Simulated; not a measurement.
Debugging a geometry optimisation of C2H6AlNSe, SMILES [CH3][AlH][C](=N)[SeH] (the DFT code, driven from Python).

`c2h6alnse_opt.py`:
```python
'''Relax the C2H6AlNSe molecule.'''

from dataclasses import dataclass
import itertools

import dft as az
from ase.data import atomic_numbers, covalent_radii
import numpy as np


@dataclass(frozen=True)
class Settings:
    basis_set: str = 'def2-SVP'
    functional: str = 'pbe0'


opts = Settings()


def main() -> None:
    molecule = (
        az.Crystal.molecule()
        .atom('C', (-1.8168, -0.5553, 0.7557))
        .atom('Al', (-0.0958, 0.3574, 0.9882))
        .atom('C', (1.2676, 0.1435, -0.3945))
        .atom('N', (2.5141, 0.719, -0.229))
        .atom('Se', (0.9377, -0.9252, -1.9597))
        .atom('H', (-1.7293, -1.5931, 0.6695))
        .atom('H', (-2.3078, -0.1311, -0.1839))
        .atom('H', (-2.4784, -0.2568, 1.6032))
        .atom('H', (0.2001, 1.2549, 2.3334))
        .atom('H', (3.1848, 0.6082, -0.9085))
        .atom('H', (0.3892, 0.3214, -2.6538))
    )

    model = (
        molecule.calculation()
        .basis(gaussian=opts.basis_set)
        .functional(opts.functional)
        .hubbard('C', 'p', u_eff=4.0)
    )
    symbols = [site.symbol for site in molecule.cartesian_sites]
    start = np.array([site.position_ang for site in molecule.cartesian_sites], dtype=float)
    def progress(event):
        if event['event'] == 'relax_step':
            row = event['data']
            print(f'step {row["step"]:3d}  E = {row["lagrangian_ev"]:.6f} eV  largest force component {row["allowed_force_max_ev_ang"]:.4f} eV/A')


    data = model.relax(force_tolerance=0.01, max_steps=30).session().plan().execute(on_event=progress).report
    end = np.array(data['positions_ang'])

    print(f'E = {data["free_energy_ev"]:.6f} eV = {data["free_energy_ev"] / 27.211386246:.7f} Ha')
    print('converged:', data['converged'], ' doubts:', data['published_state_doubts'] or 'none')

    # pairs closer than 1.2 times the sum of covalent radii, before or after
    radius = [covalent_radii[atomic_numbers[s]] for s in symbols]
    span = lambda where, i, j: np.linalg.norm(where[i] - where[j])
    bonded = [(i, j) for i, j in itertools.combinations(range(len(symbols)), 2) if min(span(start, i, j), span(end, i, j)) < 1.2 * (radius[i] + radius[j])]
    print('pair        before    after (A)')
    for i, j in bonded:
        print(f'{symbols[i]}{i}-{symbols[j]}{j}'.ljust(10), f'{span(start, i, j):8.4f} {span(end, i, j):8.4f}')
    with open('c2h6alnse_opt.xyz', 'w') as handle:
        handle.write(f'{len(symbols)}\nrelaxed C2H6AlNSe\n')
        handle.writelines(f'{s:2s} {x:11.6f} {y:11.6f} {z:11.6f}\n' for s, (x, y, z) in zip(symbols, end))


if __name__ == '__main__':
    main()
```

`python c2h6alnse_opt.py` gives:
```text
Traceback (most recent call last):
  File "c2h6alnse_opt.py", line 69, in <module>
    main()
    ~~~~^^
  File "c2h6alnse_opt.py", line 50, in main
    data = model.relax(force_tolerance=0.01, max_steps=30).session().plan().execute(on_event=progress).report
           ~~~~~~~~~~~~~~~~~~~~~~~~~~~~~~~~~~~~~~~~~~~~~~~~~~~~~~~^^
  ...
dft.RefusalError: invalid value for `basis.gaussian`: such a run doesn't read hamiltonian.hubbard; remove what it names
```
(Library frames cut from the traceback.)

Why does it end like this?

The fault: a Hubbard U isn't read in a Gaussian basis. The cap on steps that the faulty run carried goes too. The change:

Script `c2h6alnse_opt.py`:
```python
'''Relax the C2H6AlNSe molecule.'''

from dataclasses import dataclass
import itertools

import dft as az
from ase.data import atomic_numbers, covalent_radii
import numpy as np


@dataclass(frozen=True)
class Settings:
    basis_set: str = 'def2-SVP'
    functional: str = 'pbe0'


opts = Settings()


def main() -> None:
    molecule = (
        az.Crystal.molecule()
        .atom('C', (-1.8168, -0.5553, 0.7557))
        .atom('Al', (-0.0958, 0.3574, 0.9882))
        .atom('C', (1.2676, 0.1435, -0.3945))
        .atom('N', (2.5141, 0.719, -0.229))
        .atom('Se', (0.9377, -0.9252, -1.9597))
        .atom('H', (-1.7293, -1.5931, 0.6695))
        .atom('H', (-2.3078, -0.1311, -0.1839))
        .atom('H', (-2.4784, -0.2568, 1.6032))
        .atom('H', (0.2001, 1.2549, 2.3334))
        .atom('H', (3.1848, 0.6082, -0.9085))
        .atom('H', (0.3892, 0.3214, -2.6538))
    )

    model = (
        molecule.calculation()
        .basis(gaussian=opts.basis_set)
        .functional(opts.functional)
    )
    symbols = [site.symbol for site in molecule.cartesian_sites]
    start = np.array([site.position_ang for site in molecule.cartesian_sites], dtype=float)
    def progress(event):
        if event['event'] == 'relax_step':
            row = event['data']
            print(f'step {row["step"]:3d}  E = {row["lagrangian_ev"]:.6f} eV  largest force component {row["allowed_force_max_ev_ang"]:.4f} eV/A')


    data = model.relax(force_tolerance=0.01).session().plan().execute(on_event=progress).report
    end = np.array(data['positions_ang'])

    print(f'E = {data["free_energy_ev"]:.6f} eV = {data["free_energy_ev"] / 27.211386246:.7f} Ha')
    print('converged:', data['converged'], ' doubts:', data['published_state_doubts'] or 'none')

    # pairs closer than 1.2 times the sum of covalent radii, before or after
    radius = [covalent_radii[atomic_numbers[s]] for s in symbols]
    span = lambda where, i, j: np.linalg.norm(where[i] - where[j])
    bonded = [(i, j) for i, j in itertools.combinations(range(len(symbols)), 2) if min(span(start, i, j), span(end, i, j)) < 1.2 * (radius[i] + radius[j])]
    print('pair        before    after (A)')
    for i, j in bonded:
        print(f'{symbols[i]}{i}-{symbols[j]}{j}'.ljust(10), f'{span(start, i, j):8.4f} {span(end, i, j):8.4f}')
    with open('c2h6alnse_opt.xyz', 'w') as handle:
        handle.write(f'{len(symbols)}\nrelaxed C2H6AlNSe\n')
        handle.writelines(f'{s:2s} {x:11.6f} {y:11.6f} {z:11.6f}\n' for s, (x, y, z) in zip(symbols, end))


if __name__ == '__main__':
    main()
```

With that change:

```console
$ python c2h6alnse_opt.py
step   1  E = -75578.670892 eV  largest force component 7.6205 eV/A
step   2  E = -75579.374265 eV  largest force component 1.6220 eV/A
step   3  E = -75579.264065 eV  largest force component 2.4510 eV/A
step   4  E = -75579.464720 eV  largest force component 0.7544 eV/A
step   5  E = -75579.489535 eV  largest force component 0.2278 eV/A
step   6  E = -75579.508784 eV  largest force component 0.2443 eV/A
step   7  E = -75579.533994 eV  largest force component 0.4030 eV/A
step   8  E = -75579.554716 eV  largest force component 0.5941 eV/A
step   9  E = -75579.598285 eV  largest force component 0.2034 eV/A
step  10  E = -75579.617335 eV  largest force component 0.1852 eV/A
step  11  E = -75579.638330 eV  largest force component 0.1139 eV/A
step  12  E = -75579.643009 eV  largest force component 0.0693 eV/A
step  13  E = -75579.643184 eV  largest force component 0.0647 eV/A
step  14  E = -75579.640289 eV  largest force component 0.2720 eV/A
step  15  E = -75579.644236 eV  largest force component 0.0267 eV/A
step  16  E = -75579.644469 eV  largest force component 0.0202 eV/A
step  17  E = -75579.644619 eV  largest force component 0.0131 eV/A
step  18  E = -75579.644777 eV  largest force component 0.0259 eV/A
step  19  E = -75579.644881 eV  largest force component 0.0367 eV/A
step  20  E = -75579.644911 eV  largest force component 0.0439 eV/A
step  21  E = -75579.644977 eV  largest force component 0.0378 eV/A
step  22  E = -75579.645045 eV  largest force component 0.0254 eV/A
step  23  E = -75579.645023 eV  largest force component 0.0194 eV/A
step  24  E = -75579.645079 eV  largest force component 0.0083 eV/A
E = -75579.645109 eV = -2777.5007280 Ha
converged: True  doubts: none
pair        before    after (A)
C0-Al1       1.9619   1.9550
C0-H5        1.0450   1.1033
C0-H6        1.1419   1.1054
C0-H7        1.1158   1.1018
Al1-C2       1.9536   1.9888
Al1-H8       1.6440   1.5851
C2-N3        1.3829   1.2716
C2-Se4       1.9237   1.9509
N3-H9        0.9612   1.0289
Se4-H10      1.5286   1.4702
```

`c2h6alnse_opt.xyz`, as written:
```text
11
relaxed C2H6AlNSe
C    -1.762939   -0.434829    0.617104
Al   -0.054480    0.464065    0.925906
C     1.405252    0.279613   -0.412168
N     2.566680    0.582510    0.007635
Se    1.078406   -0.357236   -2.227051
H    -1.633868   -1.452271    0.210315
H    -2.368477    0.123543   -0.120140
H    -2.369075   -0.510684    1.534046
H     0.243652    1.364008    2.196242
H     3.322879    0.458061   -0.678887
H    -0.362631   -0.573880   -2.032403
```

Reading the output:
- Total energies depend on the basis set; only differences at equal settings carry meaning.
- The end point is the stationary point reached from this start; no frequency run checks that it is a minimum, and the basis set is modest.
- The whole script took 3.3 min on 1 thread of Arm Neoverse V1, with other jobs on the host, peak memory 0.39 GiB.

(Lines on the test bed's own set-up are left out of the output.)
